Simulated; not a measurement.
# Ge2Sb: a trial structure relaxed

The task: take a trial cell of Ge2Sb to zero force and stress.

Computed with an electronic-structure code (DFT PBE, scalar-relativistic, plane waves, PAW, unless a step's input says otherwise).

## (1) The system as given

It takes space group F-43m (No. 216, cubic). The conventional cell has a = 6.715 Å, b = 6.715 Å, c = 6.715 Å, α = 90.00°, β = 90.00°, γ = 90.00°. Ge (site symmetry -43m) is surrounded by 4 Ge at 2.91 Å and 4 Sb at 2.91 Å. Ge (site symmetry -43m) has 4 Ge at 2.91 Å as nearest neighbours. Around Sb (site symmetry -43m) lie 4 Ge at 2.91 Å.

Structure file:

```xyz
3
Lattice="0.0000 3.3576 3.3576 3.3576 0.0000 3.3576 3.3576 3.3576 0.0000" Properties=species:S:1:pos:R:3 pbc="T T T"
Ge    1.6788    1.6788    1.6788
Ge    3.3576    3.3576    3.3576
Sb    0.0000    0.0000    0.0000
```

Recipe of the guess: random cell by space group and Wyckoff sites (F-43m, No. 216). Lengths come from tabulated atomic sizes and are only a guess.

## (2) A first look at the guess

Input file input.yaml:

```yaml
crystal:
  lattice:
    - [0.0, 3.3576113, 3.3576113]
    - [3.3576113, 0.0, 3.3576113]
    - [3.3576113, 3.3576113, 0.0]
  atoms:
    - { symbol: Ge, position: [0.25, 0.25, 0.25] }
    - { symbol: Ge, position: [0.5, 0.5, 0.5] }
    - { symbol: Sb, position: [0.0, 0.0, 0.0] }
basis:
  ecutwfc: 420
kpoints:
  mp_grid: { grid: [4, 4, 4] }
hamiltonian:
  xc: pbe
scf:
  occupations: { method: gaussian, width: 0.1 }
  lower_state_search: "off"
output:
  forces: true
  stress: true
  eigenvalues: true
```

The run is started by

```
$ dft run input.yaml --threads 1 --pin off --max-ram 2560MiB --backend cpu --events-out ev --progress --plain --runs-dir out
```

What it wrote:

```text
[... 32 lines left out ...]
SCF 1 converged in 7 iterations: F = -15073.343844 eV  dr2 = 1.54e-8
SCF converged after 7 iterations
Free energy (F): -15073.343844 eV
Harris-Foulkes:  -15073.343844 eV  (|F-HF|=1.69e-8)
Internal energy: -15073.330679 eV  (E = F + TS)
E sigma→0 (E₀):  -15073.337262 eV
Entropy (-TS):   -0.013165 eV (-4.388 meV/atom)
Fermi energy:    9.040219 eV
--- Per-component energies (eV) ---
  E_band       = -461.121598
  E_kinetic    = 426.147858
  E_local      = -6397.012027  (includes V_loc(G=0)·N_el)
  E_nonlocal   = 1191.160252
  E_hartree    = 2823.455663
  E_xc         = -288.967991
  E_vxc        = -224.254708  (∫ρ·V_xc dr)
  E_paw        = -8606.232163  (= ΣΔE_a)
  E_vpaw       = -1104.073339  (= ΣTr[D̂ρ^β])
  E_aug_tail   = 0.000704  (compensation charges beyond the density's cutoff)
  E_ewald      = -4221.882976
  E_smearing   = -0.013165  (= −TS)
  E_closure    = -0.000000  (closes the sum)
  Σ components = -15073.343844   (vs F -15073.343844, Δ=0.00e0)
--- Forces (eV/Å), atoms counted from 1 ---
  atom   1  Ge     0.00000000    -0.00000000    -0.00000000
  atom   2  Ge     0.00000000    -0.00000000     0.00000000
  atom   3  Sb    -0.00000000     0.00000000    -0.00000000
  max |Σ_I F_I| component: 1.11e-16 eV/Å
--- Stress (GPa, compression-positive) ---
        1.156011       0.000000      -0.000000
        0.000000       1.156011       0.000000
       -0.000000       0.000000       1.156011
  P = ⅓ Tr σ = 1.1560 GPa (11.560 kbar)
--- Band table (eV; the first three rows and the last of 8) ---
  k-point 0: bands = ["-20.0414", "-20.0414", "-20.0414", "-20.0323", "-20.0323", "-15.6143", "-15.6143", "-15.6143", "-15.6061", "-15.6061", "-15.5259", "-15.5259", "-15.5259", "-15.5205", "-15.5205", "-3.3303", "3.2241", "5.2129", "7.2831", "7.2831", "7.2831", "8.0187", "8.0187", "8.0187", "12.1338", "12.1338"]
  k-point 1: bands = ["-20.0413", "-20.0410", "-20.0410", "-20.0322", "-20.0322", "-15.6173", "-15.6173", "-15.6125", "-15.6031", "-15.6031", "-15.5282", "-15.5266", "-15.5266", "-15.5192", "-15.5192", "-2.7664", "1.7841", "3.8263", "6.5998", "6.5998", "7.5761", "8.5201", "8.5201", "10.8367", "12.0108", "12.0108"]
  k-point 2: bands = ["-20.0411", "-20.0406", "-20.0406", "-20.0319", "-20.0319", "-15.6187", "-15.6187", "-15.6109", "-15.6020", "-15.6020", "-15.5302", "-15.5268", "-15.5268", "-15.5184", "-15.5184", "-1.5743", "-0.2647", "3.3153", "6.2996", "6.2996", "8.1709", "8.3105", "8.3105", "12.0483", "13.5599", "13.5599"]
  k-point 7: bands = ["-20.0411", "-20.0408", "-20.0398", "-20.0325", "-20.0316", "-15.6236", "-15.6232", "-15.6025", "-15.5995", "-15.5991", "-15.5367", "-15.5298", "-15.5278", "-15.5161", "-15.5135", "-0.3913", "0.0905", "0.6358", "4.1865", "7.3219", "7.9352", "9.0991", "11.2855", "12.6706", "13.1313", "14.0418"]
```

Run time: 1.3 s. Hardware: 1 thread of Intel Xeon Platinum 8488C (Sapphire Rapids), shared host; peak memory 0.36 GiB.

Read-out: pressure 1.2 GPa, largest force 0.00 eV/Å, gap on this mesh none (metal). A cheap, loose relaxation comes first.

## (3) Coarse relaxation

Changes to input.yaml since step 2:

```diff
@@ -22 +22,6 @@
   eigenvalues: true
+relax:
+  adjacent_minimum: "off"
+  f_tol: 0.04
+  max_steps: 70
+  cell: { stress_tol: 0.4 }
```

The run is started by

```
$ dft run input.yaml --threads 1 --pin off --max-ram 2560MiB --backend cpu --events-out ev --progress --plain --runs-dir out
```

What it wrote:

```text
Warning: RAYON_NUM_THREADS=1 ignored (pool sized by the plan → 1); use --threads N
Engine: dft, x86_64-unknown-linux-gnu
Pseudopotentials: kind: paw
Pseudopotential: Ge, paw, valence charge 14, recommended cutoff 420 eV (normal), Ge.paw
Pseudopotential: Sb, paw, valence charge 15, recommended cutoff 420 eV (normal), Sb.paw
Functional definition: PBE
  parameter kappa = 0.804
  parameter beta = 0.06672455060314922
  exchange = pbe_x(kappa = kappa, mu = beta*pi^2/3)
  correlation = pbe_c(beta = beta)
Crystal: 3 atoms, lattice volume = 75.704 Å³
Basis set: ecut = 420 eV, 1459 PW (Γ), exchange–correlation on 64×64×64 points (8 copies of the dense FFT grid, shifted against one another)
Bands: 26, of which v1, the nominal top of the filled ones, is band 22 counted from 1 (21 counted from 0)
Symmetry: 24 space group operations
Space group: F-43m (ITA 216), of the structure as read, at distance tolerance 4.2e-5 Å
k-points: 8 of 64 (time reversal used)
Non-local potential: Ge, projectors of the file, l = 0: 2, l = 1: 2, l = 2: 3, l = 3: 1
Non-local potential: Sb, projectors of the file, l = 0: 2, l = 1: 2, l = 2: 2, l = 3: 2
PAW form: soft (Blöchl's): semilocal exchange-correlation on the pseudo side does not see the compensation charge
PAW one-centre angular grid: Ge, 590 points (default); XC on 64 Gauss nodes
PAW one-centre angular grid: Sb, 590 points (default); XC on 64 Gauss nodes
Initial density: superposition of atomic densities (neutral atoms: chi_scale 0, normalization atom), corrected by the library's trained network
Initial wavefunctions: pseudopotential atomic-orbital guess
Functional: x = pbe(κ = 0.804, μ = 0.2195149727645171), c = pbe(β = 0.06672455060314922)
SCF iter   1: F=—  HF=-15073.344720 eV  |F-HF|=—  |Δ(HF+E_count)|=         —  Δρ=1.59e-3  dr2=3.97e-3  ethr=1.77e-3  ⟨swp⟩=5.9  Hψ=860  notcnv=0
preconditioner: auto → LDOS  [insulator: Δε(μ)=0.482 eV  Ē_g=19.688 eV  σ=0.100 eV  W_gap=0.67  n_scr=14 (ndim 8)  ℏωp=24.5 eV  f_vac=0.040  D(μ)=2.61/eV (n_scr^D=14)  ε∞_Penn≈2.6  β→1.0]
SCF iter   2: F=—  HF=-15073.344003 eV  |F-HF|=—  |Δ(HF+E_count)|=   7.17e-4  Δρ=9.89e-4  dr2=5.52e-4  ethr=9.24e-6  ⟨swp⟩=2.0  Hψ=449  notcnv=0
SCF iter   3: F=—  HF=-15073.344085 eV  |F-HF|=—  |Δ(HF+E_count)|=   8.20e-5  Δρ=6.65e-4  dr2=2.51e-4  ethr=1.28e-6  ⟨swp⟩=2.0  Hψ=382  notcnv=0
SCF iter   4: F=—  HF=-15073.343832 eV  |F-HF|=—  |Δ(HF+E_count)|=   2.53e-4  Δρ=1.39e-4  dr2=1.00e-5  ethr=5.83e-7  ⟨swp⟩=2.0  Hψ=382  notcnv=0
SCF iter   5: F=—  HF=-15073.343841 eV  |F-HF|=—  |Δ(HF+E_count)|=   9.40e-6  Δρ=5.48e-5  dr2=2.03e-6  ethr=2.33e-8  ⟨swp⟩=2.0  Hψ=382  notcnv=0
SCF iter   6: F=—  HF=-15073.343844 eV  |F-HF|=—  |Δ(HF+E_count)|=   2.52e-6  Δρ=1.25e-5  dr2=1.70e-7  ethr=4.73e-9  ⟨swp⟩=2.0  Hψ=342  notcnv=0
SCF iter   7: F=-15073.343844 eV  HF=-15073.343844 eV  |F-HF|=1.69e-8  |Δ(HF+E_count)|=   1.12e-7  Δρ=3.35e-6  dr2=1.54e-8  ethr=2.33e-10  ⟨swp⟩=6.2  Hψ=799  notcnv=0
SCF 1 converged in 7 iterations: F = -15073.343844 eV  dr2 = 1.54e-8
relax step   1: F+E_penalty+E_count = -15073.34384396 eV  Δ(F+E_penalty+E_count) = +0.000e0 eV  max|allowed force component| = 3.454e-16 eV/Å  Δτ_max = 0.0000 Å  P = +1.156 GPa  Ω = 75.704 Å³  (7 SCF iters, dr2 threshold 1.00e-7 eV, accepted)
Crystal: 3 atoms, lattice volume = 77.952 Å³
Basis set: ecut = 420 eV, 1471 PW (Γ), exchange–correlation on 64×64×64 points (8 copies of the dense FFT grid, shifted against one another)
Initial density: handed on by an earlier stage of this run
Initial wavefunctions: those handed on with the density
iter 1 solved again at ethr=2.77e-6 eV; its pass at ethr=3.10e-3 eV (dr2=1.19e-3 eV) is discarded
SCF iter   1: F=—  HF=-15073.349098 eV  |F-HF|=—  |Δ(HF+E_count)|=         —  Δρ=8.63e-4  dr2=1.25e-3  ethr=2.77e-6  ⟨swp⟩=2.0  Hψ=1081  notcnv=0
preconditioner: auto → LDOS  [insulator: Δε(μ)=0.502 eV  Ē_g=19.589 eV  σ=0.100 eV  W_gap=0.62  n_scr=14 (ndim 8)  ℏωp=24.2 eV  f_vac=0.053  D(μ)=2.61/eV (n_scr^D=14)  ε∞_Penn≈2.5  β→1.0]
SCF iter   2: F=—  HF=-15073.348885 eV  |F-HF|=—  |Δ(HF+E_count)|=   2.13e-4  Δρ=2.89e-4  dr2=1.49e-4  ethr=2.77e-6  ⟨swp⟩=2.0  Hψ=226  notcnv=0
SCF iter   3: F=—  HF=-15073.348865 eV  |F-HF|=—  |Δ(HF+E_count)|=   1.97e-5  Δρ=1.23e-4  dr2=1.34e-5  ethr=3.47e-7  ⟨swp⟩=2.0  Hψ=304  notcnv=0
SCF iter   4: F=—  HF=-15073.348859 eV  |F-HF|=—  |Δ(HF+E_count)|=   5.95e-6  Δρ=4.68e-5  dr2=1.36e-6  ethr=3.11e-8  ⟨swp⟩=2.0  Hψ=345  notcnv=0
SCF iter   5: F=-15073.348858 eV  HF=-15073.348858 eV  |F-HF|=7.45e-8  |Δ(HF+E_count)|=   8.31e-7  Δρ=1.15e-5  dr2=1.19e-7  ethr=6.98e-10  ⟨swp⟩=6.2  Hψ=909  notcnv=0
SCF 2 converged in 5 iterations: F = -15073.348858 eV  dr2 = 1.19e-7
relax step   2: F+E_penalty+E_count = -15073.34885831 eV  Δ(F+E_penalty+E_count) = -5.014e-3 eV  max|allowed force component| = 2.837e-16 eV/Å  Δτ_max = 0.0000 Å  P = -0.341 GPa  Ω = 77.952 Å³  energy of the carried Pulay correction = -4.169e-4 eV  (5 SCF iters, dr2 threshold 3.00e-7 eV, accepted)
Basis set: ecut = 420 eV, 1471 PW (Γ), exchange–correlation on 72×72×72 points (8 copies of the dense FFT grid, shifted against one another)
Initial wavefunctions: pseudopotential atomic-orbital guess (no wavefunctions were taken with the density)
iter 1 solved again at ethr=2.14e-7 eV; its pass at ethr=3.10e-3 eV (dr2=9.20e-5 eV) is discarded
SCF iter   1: F=—  HF=-15073.339464 eV  |F-HF|=—  |Δ(HF+E_count)|=         —  Δρ=9.08e-4  dr2=2.28e-5  ethr=2.14e-7  ⟨swp⟩=3.0  Hψ=1333  notcnv=0
preconditioner: auto → LDOS  [insulator: Δε(μ)=0.504 eV  Ē_g=19.596 eV  σ=0.100 eV  W_gap=0.64  n_scr=14 (ndim 8)  ℏωp=24.2 eV  f_vac=0.051  D(μ)=2.63/eV (n_scr^D=14)  ε∞_Penn≈2.5  β→1.0]
SCF iter   2: F=—  HF=-15073.349287 eV  |F-HF|=—  |Δ(HF+E_count)|=   9.82e-3  Δρ=4.70e-5  dr2=4.27e-6  ethr=5.29e-8  ⟨swp⟩=2.8  Hψ=271  notcnv=0
SCF iter   3: F=—  HF=-15073.349294 eV  |F-HF|=—  |Δ(HF+E_count)|=   6.46e-6  Δρ=2.92e-5  dr2=1.11e-6  ethr=9.93e-9  ⟨swp⟩=2.0  Hψ=301  notcnv=0
SCF iter   4: F=—  HF=-15073.349299 eV  |F-HF|=—  |Δ(HF+E_count)|=   4.82e-6  Δρ=1.87e-5  dr2=2.46e-7  ethr=2.59e-9  ⟨swp⟩=2.0  Hψ=304  notcnv=0
SCF iter   5: F=—  HF=-15073.349299 eV  |F-HF|=—  |Δ(HF+E_count)|=   2.51e-8  Δρ=3.12e-6  dr2=5.11e-9  ethr=5.72e-10  ⟨swp⟩=2.0  Hψ=334  notcnv=0
SCF iter   6: F=-15073.349299 eV  HF=-15073.349299 eV  |F-HF|=2.67e-10  |Δ(HF+E_count)|=   2.62e-8  Δρ=8.64e-7  dr2=5.66e-10  ethr=4.47e-12  ⟨swp⟩=5.0  Hψ=728  notcnv=0
SCF 3 converged in 6 iterations: F = -15073.349299 eV  dr2 = 5.66e-10
relax step   3: F+E_penalty+E_count = -15073.34929881 eV  Δ(F+E_penalty+E_count) = -4.405e-4 eV  max|allowed force component| = 3.153e-16 eV/Å  Δτ_max = 0.0000 Å  P = -0.342 GPa  Ω = 77.952 Å³  stress off target by 3.42e-1 GPa  SCF on the basis re-selected at this cell (its energy is not comparable with the rows above)  (6 SCF iters)
basis re-selected at this cell: Δ(F+E_penalty+E_count) = -4.405e-4 eV, ΔP = -0.002 GPa vs the last step (what re-selecting the basis moved, of the pressure what is left beyond the Pulay correction that the steps carried, after the strain that the cell walked since its last selection, with what the two solves' SCF thresholds leave and, on support functions, any second-order correction that the steps lacked; it is no measure of the basis error at this ecutwfc). The dense FFT grid was sized anew with the basis: this SCF ran on 36×36×36 points, the steps before it on 32×32×32, so part of this shift can come from that change (see relax.cell in the input reference). This SCF's stress stands 3.42e-1 GPa from its target on what of the cell is left free (relax.cell.stress_tol is 4.00e-1 GPa) and its largest allowed force component is 3.15e-16 eV/Å (relax.f_tol is 4.00e-2 eV/Å): within both
SCF converged after 6 iterations
Free energy (F): -15073.349299 eV
Harris-Foulkes:  -15073.349299 eV  (|F-HF|=2.67e-10)
Internal energy: -15073.336183 eV  (E = F + TS)
E sigma→0 (E₀):  -15073.342741 eV
Entropy (-TS):   -0.013116 eV (-4.372 meV/atom)
Fermi energy:    8.649597 eV
--- Per-component energies (eV) ---
  E_band       = -476.765213
  E_kinetic    = 424.986329
  E_local      = -6462.178067  (includes V_loc(G=0)·N_el)
  E_nonlocal   = 1190.735889
  E_hartree    = 2848.355794
  E_xc         = -288.396692
  E_vxc        = -223.469947  (∫ρ·V_xc dr)
  E_paw        = -8605.929554  (= ΣΔE_a)
  E_vpaw       = -1103.551138  (= ΣTr[D̂ρ^β])
  E_aug_tail   = 0.000647  (compensation charges beyond the density's cutoff)
  E_ewald      = -4180.910529
  E_smearing   = -0.013116  (= −TS)
  E_closure    = -0.000000  (closes the sum)
  Σ components = -15073.349299   (vs F -15073.349299, Δ=0.00e0)
--- Forces (eV/Å), atoms counted from 1 ---
  atom   1  Ge     0.00000000     0.00000000    -0.00000000
  atom   2  Ge    -0.00000000    -0.00000000    -0.00000000
  atom   3  Sb     0.00000000     0.00000000     0.00000000
  max |Σ_I F_I| component: 5.55e-17 eV/Å
--- Stress (GPa, compression-positive) ---
       -0.342480      -0.000000      -0.000000
       -0.000000      -0.342480      -0.000000
       -0.000000       0.000000      -0.342480
  P = ⅓ Tr σ = -0.3425 GPa (-3.425 kbar)
--- Band table (eV; the first three rows and the last of 8) ---
  k-point 0: bands = ["-20.4156", "-20.4156", "-20.4156", "-20.4073", "-20.4073", "-16.0236", "-16.0236", "-16.0236", "-16.0179", "-16.0179", "-15.8911", "-15.8911", "-15.8911", "-15.8844", "-15.8844", "-3.5098", "2.7401", "4.6937", "6.9540", "6.9540", "6.9540", "7.6888", "7.6888", "7.6888", "11.7081", "11.7081"]
  k-point 1: bands = ["-20.4155", "-20.4152", "-20.4152", "-20.4072", "-20.4072", "-16.0251", "-16.0251", "-16.0226", "-16.0167", "-16.0167", "-15.8925", "-15.8901", "-15.8901", "-15.8847", "-15.8847", "-2.9619", "1.4193", "3.3862", "6.2968", "6.2968", "7.1619", "8.1676", "8.1676", "10.4012", "11.6087", "11.6087"]
  k-point 2: bands = ["-20.4154", "-20.4149", "-20.4149", "-20.4070", "-20.4070", "-16.0259", "-16.0259", "-16.0217", "-16.0161", "-16.0161", "-15.8937", "-15.8892", "-15.8892", "-15.8850", "-15.8850", "-1.8091", "-0.5294", "2.8772", "6.0049", "6.0049", "7.7482", "7.9697", "7.9697", "11.5038", "13.0821", "13.0821"]
  k-point 7: bands = ["-20.4153", "-20.4151", "-20.4142", "-20.4075", "-20.4067", "-16.0288", "-16.0286", "-16.0177", "-16.0149", "-16.0147", "-15.8963", "-15.8898", "-15.8880", "-15.8857", "-15.8825", "-0.6889", "-0.1670", "0.3329", "3.9566", "6.9486", "7.5624", "8.6740", "10.9289", "12.1668", "12.6026", "13.5176"]
--- Relaxed structure (2 steps of the walk, 2 accepted, 1 SCFs on fresh bases) ---
  F+E_penalty+E_count = -15073.34929881 eV   max|allowed force component| = 3.153e-16 eV/Å   (the final SCF, on the basis selected at the relaxed cell)
  cell:  # Å, volume = 77.9520 Å³
    - [7.643058049343385e-35, 3.3905155081105702, 3.3905155081105702]
    - [3.3905155081105702, 3.541283562862434e-33, 3.3905155081105702]
    - [3.3905155081105702, 3.3905155081105702, 2.2419636944740594e-33]
  atoms:
    - { symbol: Ge, position: [0.25, 0.25, 0.25] }
    - { symbol: Ge, position: [0.5, 0.5, 0.5] }
    - { symbol: Sb, position: [1.175085836556869e-33, -1.1591524692815215e-33, -1.2882127442118352e-33] }
```

Wall time 4 s (1 thread of Intel Xeon Platinum 8488C (Sapphire Rapids), shared host); peak memory 0.36 GiB.

The steps of the relaxation:

```csv
step,E - E(step 1) (eV/cell),largest force component (eV/Å),pressure (GPa),volume (Å³)
1,0.0000,0.0000,1.16,75.70
2,-0.0050,0.0000,-0.34,77.95
3,-0.0055,0.0000,-0.34,77.95
```

Step 1 is the start. Step 3 repeats the geometry before it on a plane-wave basis chosen anew for that cell, so its energy need not be comparable with the rows above.

Lengths and angles in the start's conventional setting:

|  | before | after | change |
| --- | --- | --- | --- |
| a (Å) | 6.715 | 6.781 | +1.0 % |
| b (Å) | 6.715 | 6.781 | +1.0 % |
| c (Å) | 6.715 | 6.781 | +1.0 % |
| volume (Å³/atom) | 25.23 | 25.98 | +3.0 % |
| shortest distance (Å) | 2.908 | 2.936 | +1.0 % |
| space group (0.01 Å) | F-43m | F-43m | same |

The run keeps the 24 symmetry operations of the start, so it could not have lowered the symmetry.

[end of part 1 of 2]
